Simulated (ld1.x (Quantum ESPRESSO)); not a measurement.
# Pseudopotential generation for Ho: TM, PBEsol

Aim: build the potential from the settings below, then test how well it stands in for the atom: other configurations, scattering, ghost states and the plane-wave cutoff that it needs.

Program: ld1.x (Quantum ESPRESSO) 7.5. Reference atom: PBEsol, scalar-relativistic, spherical and spin-unpolarised. All values are calculated.

## 1. The atom and the settings

The settings as typed:

```json
{
  "element": "holmium (Ho, Z = 67)",
  "type": "norm-conserving Troullier–Martins (Kleinman–Bylander form)",
  "frozen core": "[Xe]",
  "valence charge": "13",
  "reference configuration": "4f11 5d0 6s2 6p0",
  "partial waves": "6s (bound): rc 2.85 bohr; 6p (bound, empty): rc 4.20 bohr; 4f (bound): rc 1.10 bohr; 5d (bound, empty): rc 3.10 bohr",
  "local potential": "the d channel",
  "core correction": "a·sin(br)/r model core inside 0.75 bohr"
}
```

## 2. Generating the potential

Ho.in

```
 &input
   title='Ho', zed=67., rel=1, dft='PBESOL', iswitch=3,
   config='[Xe] 4f11 5d0 6s2 6p0',
   nld=4, rlderiv=4.55, eminld=-2.0, emaxld=5.0, deld=0.02
 /
 &inputp
   pseudotype=2, tm=.true., lloc=2,
   nlcc=.true., rcore=0.75,
   file_pseudopw='Ho.UPF', file_wfcaegen='ae.wfc', file_wfcncgen='nc.wfc', file_beta='beta', file_chi='chi'
 /
4
6S  1  0   2.00   0.00  2.85  2.85  0.0
6P  2  1   0.00   0.00  4.20  4.20  0.0
4F  4  3  11.00   0.00  1.10  1.10  0.0
5D  3  2   0.00   0.00  3.10  3.10  0.0
 &test
   configts(1)='4f11 5d0 6s2 6p0'
 /
```

The run is started by

```sh
$ ld1.x < Ho.in > Ho.out
```

The output, Ho.out (without the banner and most projector matrices):

```text
     Program LD1 v.7.5
     --------------------------- All-electron run ----------------------------

     Ho
     scalar relativistic calculation

     atomic number is 67.00
     dft =PBESOL   lsd =0 sic =0 latt =0  beta=0.20 tr2=1.0E-14
     Exchange-correlation= PBESOL
                           (   1   4  10   8   0   0   0)
     mesh =1265 r(mesh) =  99.01857 a.u. xmin = -7.00 dx = 0.01250
     1 Ry =  13.60569312 eV, c = 137.03599908

     n l     nl                  e(Ry)          e(Ha)          e(eV)
     1 0     1S 1( 2.00)     -4077.6071     -2038.8036    -55478.6712
     2 0     2S 1( 2.00)      -682.0641      -341.0320     -9279.9548
     2 1     2P 1( 6.00)      -604.2869      -302.1434     -8221.7421
     3 0     3S 1( 2.00)      -152.3181       -76.1590     -2072.3932
     3 1     3P 1( 6.00)      -128.5556       -64.2778     -1749.0882
     4 0     4S 1( 2.00)       -30.0656       -15.0328      -409.0635
     4 1     4P 1( 6.00)       -22.2458       -11.1229      -302.6697
     3 2     3D 1(10.00)       -98.4044       -49.2022     -1338.8605
     5 0     5S 1( 2.00)        -3.7056        -1.8528       -50.4178
     5 1     5P 1( 6.00)        -1.9033        -0.9517       -25.8962
     4 2     4D 1(10.00)       -11.6885        -5.8443      -159.0303
     4 3     4F 1(11.00)        -0.2342        -0.1171        -3.1868
     5 2     5D 1( 0.00)        -0.0778        -0.0389        -1.0587
     6 0     6S 1( 2.00)        -0.2797        -0.1399        -3.8059
     6 1     6P 1( 0.00)        -0.0828        -0.0414        -1.1269

     final scf error:  9.6E-15 reached in  30 iterations

     Etot =  -25224.498643 Ry,  -12612.249321 Ha, -343196.787715 eV

     Ekin =   27281.050654 Ry,   13640.525327 Ha,  371177.603276 eV
     Encl =  -61828.697018 Ry,  -30914.348509 Ha, -841222.277822 eV
     Eh   =    9855.420429 Ry,    4927.710215 Ha,  134089.825957 eV
     Exc  =    -532.272708 Ry,    -266.136354 Ha,   -7241.939126 eV

     normalization and overlap integrals

     s(1S/1S) =  1.000000  <r> =   0.0207  <r2> =    0.0006  r(max) =   0.0132
     s(2S/2S) =  1.000000  <r> =   0.0881  <r2> =    0.0092  r(max) =   0.0749
     s(2P/2P) =  1.000000  <r> =   0.0781  <r2> =    0.0074  r(max) =   0.0605
     s(3S/3S) =  1.000000  <r> =   0.2299  <r2> =    0.0604  r(max) =   0.2113
     s(3P/3P) =  1.000000  <r> =   0.2289  <r2> =    0.0607  r(max) =   0.2086
     s(4S/4S) =  1.000000  <r> =   0.5189  <r2> =    0.3040  r(max) =   0.4821
     s(4P/4P) =  1.000000  <r> =   0.5503  <r2> =    0.3446  r(max) =   0.5068
     s(3D/3D) =  1.000000  <r> =   0.2079  <r2> =    0.0507  r(max) =   0.1687
     s(5S/5S) =  1.000000  <r> =   1.2765  <r2> =    1.8369  r(max) =   1.1278
     s(5P/5P) =  1.000000  <r> =   1.5214  <r2> =    2.6431  r(max) =   1.2941
     s(4D/4D) =  1.000000  <r> =   0.5966  <r2> =    0.4134  r(max) =   0.5261
     s(4F/4F) =  1.000001  <r> =   0.8560  <r2> =    1.0308  r(max) =   0.5261
     s(5D/5D) =  1.000000  <r> =   3.5465  <r2> =   16.4025  r(max) =   2.1071
     s(6S/6S) =  1.000000  <r> =   4.0473  <r2> =   18.6789  r(max) =   3.4308
     s(6P/6P) =  1.000000  <r> =   5.8534  <r2> =   39.7455  r(max) =   4.7484

     ------------------------ End of All-electron run ------------------------

     --------------------- Generating NC pseudopotential ---------------------

      Generating local pot.: lloc=2, matching radius rcloc =   3.1000

      Computing core charge for nlcc:

       r > 0.76 : true rho core
       r < 0.76 : rho core = a sin(br)/r    a=  47.25  b=   3.39

      Integrated core pseudo-charge :  21.76

      Wfc   6S  rcut= 2.844  Using Troullier-Martins method

      Wfc   6P  rcut= 4.243  Using Troullier-Martins method

      Wfc   4F  rcut= 1.100  Using Troullier-Martins method

     ------------------- End of pseudopotential generation -------------------

     [... the all-electron block is printed once more ...]


     Computing logarithmic derivative in   4.54522
     Computing logarithmic derivative in   4.54522
     Computing the partial wave expansion
     R is outside the sphere for l=    0 j= 0.00
     R is outside the sphere for l=    1 j= 0.00
       no projector for channel:   2
     R is outside the sphere for l=    3 j= 0.00

     ---------------------- Testing the pseudopotential ----------------------

     Ho
     scalar relativistic calculation

     atomic number is 67.00   valence charge is 13.00
     dft =PBESOL   lsd =0 sic =0 latt =0  beta=0.20 tr2=1.0E-14
     mesh =1265 r(mesh) =  99.01857 xmin = -7.00 dx = 0.01250

     n l     nl             e AE (Ry)        e PS (Ry)    De AE-PS (Ry)
     4 3     4F   1(11.00)       -0.23422       -0.23420       -0.00003
     3 2     5D   1( 0.00)       -0.07781       -0.07781       -0.00000
     1 0     6S   1( 2.00)       -0.27972       -0.27973        0.00000
     2 1     6P   1( 0.00)       -0.08283       -0.08283        0.00000

     eps = 7.7E-15  iter = 16

     Etot =  -25224.498643 Ry,  -12612.249321 Ha, -343196.787715 eV
     Etotps =  -190.932909 Ry,     -95.466454 Ha,   -2597.774565 eV

     Ekin =     381.863045 Ry,     190.931523 Ha,    5195.511406 eV
     Encl =    -316.116700 Ry,    -158.058350 Ha,   -4300.986808 eV
     Ehrt =     143.566213 Ry,      71.783107 Ha,    1953.317843 eV
     Ecxc =     -81.643951 Ry,     -40.821976 Ha,   -1110.822545 eV
     (Ecc =     -46.727336 Ry,     -23.363668 Ha,    -635.757789 eV)
     Epseu=    -318.601517 Ry,    -159.300758 Ha,   -4334.794462 eV

     ---------------------- End of pseudopotential test ----------------------
```

Run time: 1.6 s. Hardware: 1 thread of Neoverse-V2, shared host. (Generation and the later configuration tests together.)

Partial waves on a coarse radial grid (AE all-electron, PS pseudo):

```tsv
r (bohr)	6p AE	6p PS	4f AE	4f PS
0.210	-0.0482	0.0014	0.4926	0.1557
0.420	0.0993	0.0055	1.0496	0.9805
0.630	0.0129	0.0124	1.0656	1.2074
0.840	-0.1098	0.0224	0.8994	0.9229
1.050	-0.1702	0.0354	0.7220	0.7220
1.260	-0.1698	0.0519	0.5733	0.5733
1.470	-0.1301	0.0719	0.4560	0.4560
1.680	-0.0699	0.0956	0.3651	0.3651
1.890	-0.0019	0.1230	0.2947	0.2947
2.100	0.0666	0.1540	0.2399	0.2399
2.310	0.1314	0.1881	0.1970	0.1970
2.520	0.1906	0.2243	0.1632	0.1632
2.730	0.2435	0.2616	0.1364	0.1364
2.940	0.2898	0.2984	0.1149	0.1149
3.150	0.3298	0.3333	0.0975	0.0975
3.360	0.3636	0.3647	0.0834	0.0834
3.570	0.3914	0.3917	0.0717	0.0717
3.780	0.4136	0.4137	0.0619	0.0619
3.990	0.4306	0.4306	0.0537	0.0537
4.200	0.4427	0.4427	0.0467	0.0467
4.410	0.4504	0.4504	0.0407	0.0407
4.620	0.4541	0.4541	0.0356	0.0356
4.830	0.4542	0.4542	0.0312	0.0312
5.040	0.4513	0.4513	0.0273	0.0273
5.250	0.4457	0.4457	0.0240	0.0240
5.460	0.4380	0.4380	0.0211	0.0211
```

(Part 1 of 2 ends here.)
